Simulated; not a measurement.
# Ga3W2F: what a guessed cell relaxes into

The task: take a trial cell of Ga3W2F to zero force and stress.

Method: DFT PBE, scalar-relativistic, plane waves, PAW.

1 further run of the same task is left out (set aside as unsound or not needed).

**1. Starting point**

Symmetry: P4/mmm, No. 123, tetragonal system. Conventional cell: a = 3.909 Å, b = 3.909 Å, c = 6.422 Å, α = 90.00°, β = 90.00°, γ = 90.00°. Ga (site symmetry mmm) has 2 Ga at 1.95 Å in its first shell of neighbours. Ga (site symmetry 4/mmm) is surrounded by 4 Ga at 1.95 Å and 2 W at 2.19 Å. W (site symmetry 4mm) has 1 W at 2.04 Å and 5 Ga at 2.19 to 2.94 Å and 4 F at 2.95 Å in its first shell of neighbours. F (site symmetry 4/mmm) is surrounded by 8 W at 2.95 Å.

Coordinates:

```xyz
6
Lattice="3.9093 0.0000 0.0000 0.0000 3.9093 0.0000 0.0000 0.0000 6.4224" Properties=species:S:1:pos:R:3 pbc="T T T"
Ga    1.9547    0.0000    0.0000
Ga    0.0000    1.9547    0.0000
Ga    1.9547    1.9547    0.0000
W     1.9547    1.9547    4.2304
W     1.9547    1.9547    2.1920
F     0.0000    0.0000    3.2112
```

Recipe of the guess: random cell by space group and Wyckoff sites (P4/mmm, No. 123). Its size is a rough estimate.

**2. A first look at the guess**

File input.yaml:

```yaml
crystal:
  lattice:
    - [3.90932824, 0.0, 0.0]
    - [0.0, 3.90932824, 0.0]
    - [0.0, 0.0, 6.42242432]
  atoms:
    - { symbol: Ga, position: [0.5, 0.0, 0.0] }
    - { symbol: Ga, position: [0.0, 0.5, 0.0] }
    - { symbol: Ga, position: [0.5, 0.5, 0.0] }
    - { symbol: W, position: [0.5, 0.5, 0.65869675] }
    - { symbol: W, position: [0.5, 0.5, 0.34130325] }
    - { symbol: F, position: [0.0, 0.0, 0.5] }
basis:
  ecutwfc: 420
kpoints:
  mp_grid: { grid: [4, 4, 4] }
hamiltonian:
  xc: pbe
scf:
  occupations: { method: gaussian, width: 0.1 }
  lower_state_search: "off"
output:
  forces: true
  stress: true
  eigenvalues: true
```

On the command line:

```
> dft run input.yaml --threads 1 --pin off --max-ram 2560MiB --backend cpu --events-out ev --progress --plain --runs-dir out
```

Output (excerpt; [...] marks lines left out):

```text
[...]
SCF converged after 10 iterations
Free energy (F): -32907.593010 eV
[...]
E sigma→0 (E₀):  -32907.572343 eV
Entropy (-TS):   -0.041335 eV (-6.889 meV/atom)
Fermi energy:    13.150430 eV
[...]
--- Forces (eV/Å), atoms counted from 1 ---
  atom   1  Ga    -0.00000000     0.00000000     0.00000000
  atom   2  Ga     0.00000000    -0.00000000     0.00000000
  atom   3  Ga    -0.00000000    -0.00000000     0.00000000
  atom   4  W      0.00000000     0.00000000    -0.72018908
  atom   5  W      0.00000000     0.00000000     0.72018908
  atom   6  F     -0.00000000     0.00000000     0.00000000
[...]
--- Stress (GPa, compression-positive) ---
       51.680056       0.000000       0.000000
        0.000000      51.680056       0.000000
        0.000000       0.000000      63.546407
  P = ⅓ Tr σ = 55.6355 GPa (556.355 kbar)
--- Band table (eV; the first three rows and the last of 18) ---
[...]
```

Run time: 12 s. Hardware: 1 thread of Intel Xeon at 2.50GHz (Skylake/Cascade Lake), shared host; peak memory 0.41 GiB.

Read-out: pressure 55.6 GPa, largest force 0.72 eV/Å, gap on this mesh none (metal). A cheap, loose relaxation comes first.

**3. A loose first relaxation**

input.yaml: that of step 2 with these lines changed.

```diff
@@ -25 +25,9 @@
   eigenvalues: true
+  populations: true
+magnetization:
+  spin_polarized: true
+relax:
+  adjacent_minimum: "off"
+  f_tol: 0.04
+  max_steps: 70
+  cell: { stress_tol: 0.4 }
```

On the command line:

```
> dft run input.yaml --threads 1 --pin off --max-ram 2560MiB --backend cpu --events-out ev --progress --plain --runs-dir out
```

Output:

```text
Warning: RAYON_NUM_THREADS=1 ignored (pool sized by the plan → 1); use --threads N
band count auto-derived: 47 (N_el = 74.0; filled up to band 37; 45 by the electrons, moments and atoms)
Engine: dft, x86_64-unknown-linux-gnu
Pseudopotentials: kind: paw
Pseudopotential: Ga, paw, valence charge 13, recommended cutoff 420 eV (normal), Ga.paw
Pseudopotential: W, paw, valence charge 14, recommended cutoff 420 eV (normal), W.paw
Pseudopotential: F, paw, valence charge 7, recommended cutoff 420 eV (normal), F.paw
Functional definition: PBE
  parameter kappa = 0.804
  parameter beta = 0.06672455060314922
  exchange = pbe_x(kappa = kappa, mu = beta*pi^2/3)
  correlation = pbe_c(beta = beta)
Crystal: 6 atoms, lattice volume = 98.153 Å³
Basis set: ecut = 420 eV, 1925 PW (Γ), exchange–correlation on 54×54×90 points (8 copies of the dense FFT grid, shifted against one another)
Bands: 47, of which v1, the nominal top of the filled ones, is band 37 counted from 1 (36 counted from 0)
Symmetry: 16 space group operations
Space group: P4/mmm (ITA 123), of the structure as read, at distance tolerance 4.6e-5 Å
k-points: 18 of 64
Non-local potential: Ga, projectors of the file, l = 0: 2, l = 1: 2, l = 2: 3, l = 3: 1
Non-local potential: W, projectors of the file, l = 0: 3, l = 1: 2, l = 2: 2, l = 3: 1
Non-local potential: F, projectors of the file, l = 0: 2, l = 1: 2, l = 2: 1
PAW form: soft (Blöchl's): semilocal exchange-correlation on the pseudo side does not see the compensation charge
PAW one-centre angular grid: Ga, 590 points (default); XC on 64 Gauss nodes
PAW one-centre angular grid: W, 590 points (default); XC on 64 Gauss nodes
PAW one-centre angular grid: F, 110 points (default); XC on 64 Gauss nodes
Initial density: superposition of atomic densities (chi_scale 0.1, normalization cell, long waves kept (reshape's long-wave potential 0.40 eV rms))
Initial wavefunctions: pseudopotential atomic-orbital guess
Functional: x = pbe(κ = 0.804, μ = 0.2195149727645171), c = pbe(β = 0.06672455060314922)
SCF iter   1: F=—  HF=-32963.763944 eV  |F-HF|=—  |Δ(HF+E_count)|=         —  Δρ=2.32e-1 (↑2.32e-1 ↓2.32e-1)  dr2=4.66e2  dr2_m=0.00e0  M=0.000 μB ∫|m|=0.000 μB  β_m=0.30  ethr=3.10e-3  ⟨swp⟩=8.5  Hψ=3863  notcnv=0
preconditioner: auto → Kerker (q_TF=auto, 2.603 Å⁻¹)  [metal: Δε(μ)=0.003 eV  Ē_g=18.386 eV  σ=0.100 eV  W_gap=0.02  n_scr=36 (ndim 8)  ℏωp=28.5 eV  f_vac=0.000  D(μ)=5.60/eV (n_scr^D=46)]
spin=Collinear: Kerker preconditioning applied to the charge; magnetization (m = ρ↑ − ρ↓) channel mixes plain (no charge-response kernel on spin).
SCF iter   2: F=—  HF=-32919.753298 eV  |F-HF|=—  |Δ(HF+E_count)|=    4.40e1  Δρ=7.32e-2 (↑7.32e-2 ↓7.32e-2)  dr2=6.74e1  dr2_m=0.00e0  M=0.000 μB ∫|m|=0.000 μB  β_m=0.30  ethr=3.10e-3  ⟨swp⟩=4.3  Hψ=2453  notcnv=0  defer=39
SCF iter   3: F=—  HF=-32914.450272 eV  |F-HF|=—  |Δ(HF+E_count)|=    5.30e0  Δρ=3.93e-2 (↑3.93e-2 ↓3.93e-2)  dr2=3.59e1  dr2_m=0.00e0  M=0.000 μB ∫|m|=0.000 μB  β_m=0.47  ethr=3.10e-3  ⟨swp⟩=3.0  Hψ=1681  notcnv=0  defer=43
SCF iter   4: F=—  HF=-32908.991174 eV  |F-HF|=—  |Δ(HF+E_count)|=    5.46e0  Δρ=2.86e-2 (↑2.86e-2 ↓2.86e-2)  dr2=8.20e0  dr2_m=0.00e0  M=0.000 μB ∫|m|=0.000 μB  β_m=0.55  ethr=3.10e-3  ⟨swp⟩=3.2  Hψ=1866  notcnv=0  defer=49
SCF iter   5: F=—  HF=-32907.914112 eV  |F-HF|=—  |Δ(HF+E_count)|=    1.08e0  Δρ=1.14e-2 (↑1.14e-2 ↓1.14e-2)  dr2=1.16e0  dr2_m=0.00e0  M=0.000 μB ∫|m|=0.000 μB  β_m=0.78  ethr=3.10e-3  ⟨swp⟩=2.8  Hψ=1257  notcnv=0  defer=49
SCF iter   6: F=—  HF=-32903.846314 eV  |F-HF|=—  |Δ(HF+E_count)|=    4.07e0  Δρ=5.01e-2 (↑4.83e-2 ↓5.01e-2)  dr2=7.06e-1  dr2_m=2.00e0  M=5.556 μB ∫|m|=5.556 μB  ethr=1.57e-3  ⟨swp⟩=2.6  Hψ=1614  notcnv=0  defer=52
Mixer restart at iter 6: flushing history
SCF iter   7: F=—  HF=-32907.050322 eV  |F-HF|=—  |Δ(HF+E_count)|=         —  Δρ=3.00e-2 (↑3.00e-2 ↓2.43e-2)  dr2=4.33e-1  dr2_m=5.78e-1  M=2.178 μB ∫|m|=2.231 μB  β_m=0.78  ethr=9.54e-4  ⟨swp⟩=4.1  Hψ=4095  notcnv=0  defer=113
SCF iter   8: F=—  HF=-32907.588338 eV  |F-HF|=—  |Δ(HF+E_count)|=   5.38e-1  Δρ=1.81e-2 (↑1.09e-2 ↓1.81e-2)  dr2=2.94e-1  dr2_m=9.21e-2  M=1.702 μB ∫|m|=1.755 μB  β_m=0.80  ethr=5.85e-4  ⟨swp⟩=2.7  Hψ=3287  notcnv=0  defer=111
SCF iter   9: F=—  HF=-32907.657571 eV  |F-HF|=—  |Δ(HF+E_count)|=   6.92e-2  Δρ=1.22e-2 (↑1.22e-2 ↓9.36e-3)  dr2=3.46e-1  dr2_m=1.40e-2  M=1.589 μB ∫|m|=1.614 μB  β_m=0.69  ethr=3.97e-4  ⟨swp⟩=2.8  Hψ=3184  notcnv=0  defer=108
SCF iter  10: F=—  HF=-32907.613551 eV  |F-HF|=—  |Δ(HF+E_count)|=   4.40e-2  Δρ=1.93e-3 (↑1.93e-3 ↓1.86e-3)  dr2=7.02e-3  dr2_m=1.90e-3  M=1.424 μB ∫|m|=1.445 μB  β_m=0.82  ethr=3.97e-4  ⟨swp⟩=2.0  Hψ=3175  notcnv=0  defer=97
SCF iter  11: F=—  HF=-32907.617218 eV  |F-HF|=—  |Δ(HF+E_count)|=   3.67e-3  Δρ=1.10e-3 (↑1.10e-3 ↓1.03e-3)  dr2=3.55e-3  dr2_m=3.09e-4  M=1.383 μB ∫|m|=1.396 μB  β_m=0.74  ethr=9.49e-6  ⟨swp⟩=2.0  Hψ=2726  notcnv=0  defer=97
SCF iter  12: F=—  HF=-32907.616988 eV  |F-HF|=—  |Δ(HF+E_count)|=   2.30e-4  Δρ=4.15e-4 (↑4.15e-4 ↓3.35e-4)  dr2=9.07e-4  dr2_m=3.78e-5  M=1.349 μB ∫|m|=1.357 μB  β_m=0.78  ethr=4.80e-6  ⟨swp⟩=2.0  Hψ=2618  notcnv=0  defer=97
SCF iter  13: F=—  HF=-32907.616903 eV  |F-HF|=—  |Δ(HF+E_count)|=   8.49e-5  Δρ=1.23e-4 (↑1.19e-4 ↓1.23e-4)  dr2=6.12e-5  dr2_m=5.09e-6  M=1.343 μB ∫|m|=1.350 μB  β_m=0.80  ethr=1.23e-6  ⟨swp⟩=2.0  Hψ=2574  notcnv=0  defer=97
SCF iter  14: F=—  HF=-32907.617147 eV  |F-HF|=—  |Δ(HF+E_count)|=   2.43e-4  Δρ=6.45e-5 (↑6.45e-5 ↓6.12e-5)  dr2=1.17e-5  dr2_m=1.07e-6  M=1.344 μB ∫|m|=1.352 μB  β_m=0.69  ethr=8.27e-8  ⟨swp⟩=2.0  Hψ=2610  notcnv=0  defer=97
SCF iter  15: F=—  HF=-32907.617139 eV  |F-HF|=—  |Δ(HF+E_count)|=   7.35e-6  Δρ=3.63e-5 (↑3.63e-5 ↓3.17e-5)  dr2=3.82e-6  dr2_m=4.39e-7  M=1.345 μB ∫|m|=1.353 μB  β_m=0.76  ethr=1.58e-8  ⟨swp⟩=2.0  Hψ=2590  notcnv=0  defer=97
SCF iter  16: F=—  HF=-32907.617139 eV  |F-HF|=—  |Δ(HF+E_count)|=   1.10e-7  Δρ=1.54e-5 (↑1.54e-5 ↓9.11e-6)  dr2=4.04e-7  dr2_m=6.88e-8  M=1.346 μB ∫|m|=1.353 μB  β_m=0.88  ethr=5.17e-9  ⟨swp⟩=2.1  Hψ=2559  notcnv=0  defer=97
iter 17 did not close the SCF: its close was put off for a magnetic moment that had not settled (scf_convergence_deferred on its scf_iter line)
SCF iter  17: F=-32907.617140 eV  HF=-32907.617140 eV  |F-HF|=5.15e-9  |Δ(HF+E_count)|=   1.56e-7  Δρ=3.89e-6 (↑3.89e-6 ↓3.03e-6)  dr2=1.65e-8  dr2_m=7.08e-9  M=1.346 μB ∫|m|=1.354 μB  β_m=0.94  ethr=1.35e-10  ⟨swp⟩=9.4  Hψ=7828  notcnv=0
SCF iter  18: F=-32907.617140 eV  HF=-32907.617140 eV  |F-HF|=6.11e-10  |Δ(HF+E_count)|=   1.66e-8  Δρ=8.51e-7 (↑5.95e-7 ↓8.51e-7)  dr2=8.44e-10  dr2_m=2.32e-10  M=1.346 μB ∫|m|=1.354 μB  ethr=2.23e-11  ⟨swp⟩=1.7  Hψ=5298  notcnv=0
SCF 1 converged in 18 iterations: F = -32907.617140 eV  dr2 = 8.44e-10
relax step   1: F+E_penalty+E_count = -32907.61713957 eV  Δ(F+E_penalty+E_count) = +0.000e0 eV  max|allowed force component| = 6.466e-1 eV/Å  Δτ_max = 0.0000 Å  P = +56.040 GPa  Ω = 98.153 Å³  (18 SCF iters, dr2 threshold 1.00e-7 eV, accepted)
[... from here on, the SCF cycles and remarks between the steps are left out ...]
relax step   2: F+E_penalty+E_count = -32911.03172027 eV  Δ(F+E_penalty+E_count) = -3.415e0 eV  max|allowed force component| = 1.645e0 eV/Å  Δτ_max = 0.0039 Å  P = +27.949 GPa  Ω = 111.568 Å³  energy of the carried Pulay correction = -1.701e-2 eV  (12 SCF iters, dr2 threshold 6.00e-7 eV, accepted)
relax step   3: F+E_penalty+E_count = -32912.86818936 eV  Δ(F+E_penalty+E_count) = -1.836e0 eV  max|allowed force component| = 1.506e0 eV/Å  Δτ_max = 0.0244 Å  P = +11.283 GPa  Ω = 126.453 Å³  energy of the carried Pulay correction = -3.352e-2 eV  (13 SCF iters, dr2 threshold 6.00e-7 eV, accepted)
relax step   4: F+E_penalty+E_count = -32913.54947301 eV  Δ(F+E_penalty+E_count) = -6.813e-1 eV  max|allowed force component| = 9.608e-1 eV/Å  Δτ_max = 0.0327 Å  P = +2.292 GPa  Ω = 140.506 Å³  energy of the carried Pulay correction = -4.726e-2 eV  (14 SCF iters, dr2 threshold 6.00e-7 eV, accepted)
relax step   5: F+E_penalty+E_count = -32913.60145809 eV  Δ(F+E_penalty+E_count) = -5.199e-2 eV  max|allowed force component| = 9.556e-1 eV/Å  Δτ_max = 0.0436 Å  P = +0.278 GPa  Ω = 147.407 Å³  energy of the carried Pulay correction = -5.344e-2 eV  (13 SCF iters, dr2 threshold 6.00e-7 eV, accepted)
relax step   6: F+E_penalty+E_count = -32913.62092810 eV  Δ(F+E_penalty+E_count) = -1.947e-2 eV  max|allowed force component| = 8.725e-2 eV/Å  Δτ_max = 0.0170 Å  P = -0.032 GPa  Ω = 146.274 Å³  energy of the carried Pulay correction = -5.245e-2 eV  (11 SCF iters, dr2 threshold 6.00e-7 eV, accepted)
relax step   7: F+E_penalty+E_count = -32913.62102591 eV  Δ(F+E_penalty+E_count) = -9.781e-5 eV  max|allowed force component| = 1.312e-2 eV/Å  Δτ_max = 0.0014 Å  P = -0.001 GPa  Ω = 146.340 Å³  energy of the carried Pulay correction = -5.251e-2 eV  (8 SCF iters, dr2 threshold 4.76e-7 eV, accepted)
relax step   8: F+E_penalty+E_count = -32914.08958280 eV  Δ(F+E_penalty+E_count) = -4.686e-1 eV  max|allowed force component| = 1.612e-2 eV/Å  Δτ_max = 0.0000 Å  P = +4.284 GPa  Ω = 146.340 Å³  stress off target by 4.73e0 GPa  SCF on the basis re-selected at this cell (its energy is not comparable with the rows above)  (12 SCF iters)
relax step   9: F+E_penalty+E_count = -32914.25440447 eV  Δ(F+E_penalty+E_count) = -1.648e-1 eV  max|allowed force component| = 5.023e-1 eV/Å  Δτ_max = 0.0479 Å  P = +1.266 GPa  Ω = 160.408 Å³  energy of the carried Pulay correction = -1.539e-2 eV  (12 SCF iters, dr2 threshold 6.00e-7 eV, accepted)
relax step  10: F+E_penalty+E_count = -32914.31026504 eV  Δ(F+E_penalty+E_count) = -5.586e-2 eV  max|allowed force component| = 1.002e-1 eV/Å  Δτ_max = 0.0101 Å  P = -0.069 GPa  Ω = 165.963 Å³  energy of the carried Pulay correction = -2.442e-2 eV  (12 SCF iters, dr2 threshold 6.00e-7 eV, accepted)
relax step  11: F+E_penalty+E_count = -32914.31762535 eV  Δ(F+E_penalty+E_count) = -7.360e-3 eV  max|allowed force component| = 6.678e-2 eV/Å  Δτ_max = 0.0116 Å  P = +0.165 GPa  Ω = 164.564 Å³  energy of the carried Pulay correction = -2.215e-2 eV  (9 SCF iters, dr2 threshold 6.00e-7 eV, accepted)
relax step  12: F+E_penalty+E_count = -32914.31676449 eV  Δ(F+E_penalty+E_count) = +8.609e-4 eV  max|allowed force component| = 3.317e-2 eV/Å  Δτ_max = 0.0036 Å  P = +0.027 GPa  Ω = 165.556 Å³  energy of the carried Pulay correction = -2.376e-2 eV  (10 SCF iters, dr2 threshold 2.79e-7 eV, accepted)
relax step  13: F+E_penalty+E_count = -32914.34242917 eV  Δ(F+E_penalty+E_count) = -2.566e-2 eV  max|allowed force component| = 3.039e-2 eV/Å  Δτ_max = 0.0000 Å  P = +0.103 GPa  Ω = 165.556 Å³  stress off target by 1.21e-1 GPa  SCF on the basis re-selected at this cell (its energy is not comparable with the rows above)  (9 SCF iters)
basis re-selected at this cell: Δ(F+E_penalty+E_count) = -2.566e-2 eV, ΔP = +0.075 GPa vs the last step (what re-selecting the basis moved, of the pressure what is left beyond the Pulay correction that the steps carried, after the strain that the cell walked since its last selection, with what the two solves' SCF thresholds leave and, on support functions, any second-order correction that the steps lacked; it is no measure of the basis error at this ecutwfc). The dense FFT grid was sized anew with the basis: this SCF ran on 32×32×50 points, the steps before it on 32×32×48, so part of this shift can come from that change (see relax.cell in the input reference). This SCF's stress stands 1.21e-1 GPa from its target on what of the cell is left free (relax.cell.stress_tol is 4.00e-1 GPa) and its largest allowed force component is 3.04e-2 eV/Å (relax.f_tol is 4.00e-2 eV/Å): within both. The SCF that opened basis_selection 3 on the relax_step rows held site moments apart from the step before it or from the last such SCF, and the relaxation stands in the state that it held: that need not be the state that the run set out in. Its row bears moments_apart
SCF converged after 9 iterations
Magnetization: 0.7094 μB (37.3547 up, 36.6453 down)
Absolute magnetization: 0.7858 μB (∫|ρ↑−ρ↓|, with the PAW one-centre terms)
Spin contamination: 0.0491 ħ² per cell (⟨S²⟩ above its minimum at these occupations)
Per-site moments (μB) at R_I (Å): [(-0.0039319664425552835, 0.9803311282186216), (-0.003931966442555071, 0.9803311282186216), (-0.001589319478018341, 0.9803311282186216), (0.13748540565130687, 0.8476295959008653), (0.13748540565130693, 0.8476295959008653), (0.09078031710349253, 1.4497300524133991)]
Free energy (F): -32914.342429 eV
Harris-Foulkes:  -32914.342429 eV  (|F-HF|=5.38e-10)
Internal energy: -32914.317197 eV  (E = F + TS)
E sigma→0 (E₀):  -32914.329813 eV
Entropy (-TS):   -0.025232 eV (-4.205 meV/atom)
Fermi energy:    5.897438 eV
--- Per-component energies (eV) ---
  E_band       = -892.586884
  E_kinetic    = 1443.481733
  E_local      = -10817.334316  (includes V_loc(G=0)·N_el)
  E_nonlocal   = 1351.259104
  E_hartree    = 4700.745678
  E_xc         = -811.407724
  E_vxc        = -740.154556  (∫ρ·V_xc dr)
  E_paw        = -23282.167439  (= ΣΔE_a)
  E_vpaw       = -1531.332585  (= ΣTr[D̂ρ^β])
  E_aug_tail   = 0.001623  (compensation charges beyond the density's cutoff)
  E_ewald      = -5498.895857
  E_smearing   = -0.025232  (= −TS)
  E_closure    = 0.000000  (closes the sum)
  Σ components = -32914.342429   (vs F -32914.342429, Δ=0.00e0)
--- Forces (eV/Å), atoms counted from 1 ---
  atom   1  Ga    -0.00000000    -0.00000000    -0.00000000
  atom   2  Ga    -0.00000000     0.00000000    -0.00000000
  atom   3  Ga    -0.00000000    -0.00000000    -0.00000000
  atom   4  W      0.00000000     0.00000000     0.03039087
  atom   5  W     -0.00000000     0.00000000    -0.03039087
  atom   6  F     -0.00000000     0.00000000     0.00000000
  max |Σ_I F_I| component: 3.47e-18 eV/Å
--- Stress (GPa, compression-positive) ---
        0.121157       0.000000      -0.000000
        0.000000       0.121157      -0.000000
       -0.000000      -0.000000       0.065517
  P = ⅓ Tr σ = 0.1026 GPa (1.026 kbar)
--- Band table (eV; the first three rows and the last of 36) ---
  k-point 0 ↑: bands = ["-68.2757", "-67.6384", "-34.3206", "-32.5882", "-32.5882", "-31.9947", "-31.9947", "-30.3820", "-14.3495", "-10.1484", "-9.9490", "-9.8271", "-9.6780", "-9.6780", "-9.4043", "-9.3608", "-9.3608", "-9.3453", "-9.3200", "-9.2056", "-9.1743", "-9.1743", "-9.1378", "-8.9000", "-4.0006", "2.2821", "2.2821", "2.2826", "2.4339", "3.0681", "3.7669", "3.7669", "3.9635", "4.2155", "4.4757", "4.4757", "5.2175", "5.4146", "6.2981", "6.7120", "7.1151", "7.1926", "7.8597", "7.8597", "9.9452", "9.9452", "9.9566"]
[... 3 lines left out ...]
--- Relaxed structure (11 steps of the walk, 11 accepted, 2 SCFs on fresh bases) ---
  F+E_penalty+E_count = -32914.34242917 eV   max|allowed force component| = 3.039e-2 eV/Å   (the final SCF, on the basis selected at the relaxed cell)
  cell:  # Å, volume = 165.5559 Å³
    - [4.753120621666045, -4.16212430428559e-33, 0.0]
    - [-4.16212430428559e-33, 4.753120621666045, 0.0]
    - [0.0, 0.0, 7.328024943878163]
  atoms:
    - { symbol: Ga, position: [0.49999999999999994, -5.895520787766422e-36, -1.688150951205766e-19] }
    - { symbol: Ga, position: [-2.5498478211624117e-36, 0.49999999999999994, -1.688150951205766e-19] }
    - { symbol: Ga, position: [0.49999999999999994, 0.49999999999999994, -1.688150951205766e-19] }
    - { symbol: W, position: [0.49999999999999994, 0.49999999999999994, 0.6402055562149096] }
    - { symbol: W, position: [0.49999999999999994, 0.49999999999999994, 0.3597944437850903] }
    - { symbol: F, position: [-2.7759664015297305e-35, 5.410408230595569e-36, 0.5] }
--- Löwdin populations: 6 sites ---
  site symbol       q [e]    m [muB]
     0     Ga     12.9421    -0.0222
     1     Ga     12.9421    -0.0222
     2     Ga     13.5571    -0.0030
     3      W     13.3485     0.3329
     4      W     13.3485     0.3329
     5      F      7.6218     0.0902
  spilling = 0.003242 (of n_electrons = 74.000000)
```

It took 8.5 min on 1 thread of Intel Xeon at 2.50GHz (Skylake/Cascade Lake), shared host; peak memory 0.6 GiB.

Step by step:

| step | E - E(step 1) (eV/cell) | largest force component (eV/Å) | pressure (GPa) | volume (Å³) |
| --- | --- | --- | --- | --- |
| 1 | 0.0000 | 0.6466 | 56.04 | 98.15 |
| 2 | -3.4146 | 1.6448 | 27.95 | 111.57 |
| 3 | -5.2510 | 1.5058 | 11.28 | 126.45 |
| 4 | -5.9323 | 0.9608 | 2.29 | 140.51 |
| 5 | -5.9843 | 0.9556 | 0.28 | 147.41 |
| 6 | -6.0038 | 0.0873 | -0.03 | 146.27 |
| 7 | -6.0039 | 0.0131 | 0.00 | 146.34 |
| 8 | -6.4724 | 0.0161 | 4.28 | 146.34 |
| 9 | -6.6373 | 0.5023 | 1.27 | 160.41 |
| 10 | -6.6931 | 0.1002 | -0.07 | 165.96 |
| 11 | -6.7005 | 0.0668 | 0.16 | 164.56 |
| 12 | -6.6996 | 0.0332 | 0.03 | 165.56 |
| 13 | -6.7253 | 0.0304 | 0.10 | 165.56 |

Step 1 is the start. Steps 8, 13 each repeat the geometry before them on a plane-wave basis chosen anew, so the energy can jump there without any move.

|  | before | after | change |
| --- | --- | --- | --- |
| a (Å) | 3.909 | 4.753 | +21.6 % |
| b (Å) | 3.909 | 4.753 | +21.6 % |
| c (Å) | 6.422 | 7.328 | +14.1 % |
| volume (Å³/atom) | 16.36 | 27.59 | +68.7 % |
| shortest distance (Å) | 1.955 | 2.055 | +5.1 % |
| space group (0.01 Å) | P4/mmm | P4/mmm | same |

Forces and stress were held to the start's 16 operations: a distortion of lower symmetry was not tested.

By site:

```csv
atom,moment in the atom's sphere (μB),Löwdin electrons
Ga1,0.00,12.94
Ga2,0.00,12.94
Ga3,0.00,13.56
W4,0.14,13.35
W5,0.14,13.35
F6,0.09,7.62
```

The Löwdin counts miss 0.24 of the 74 electrons, which the atomic orbitals do not span, so they are no charges.

(Part 1 of 2 ends here.)
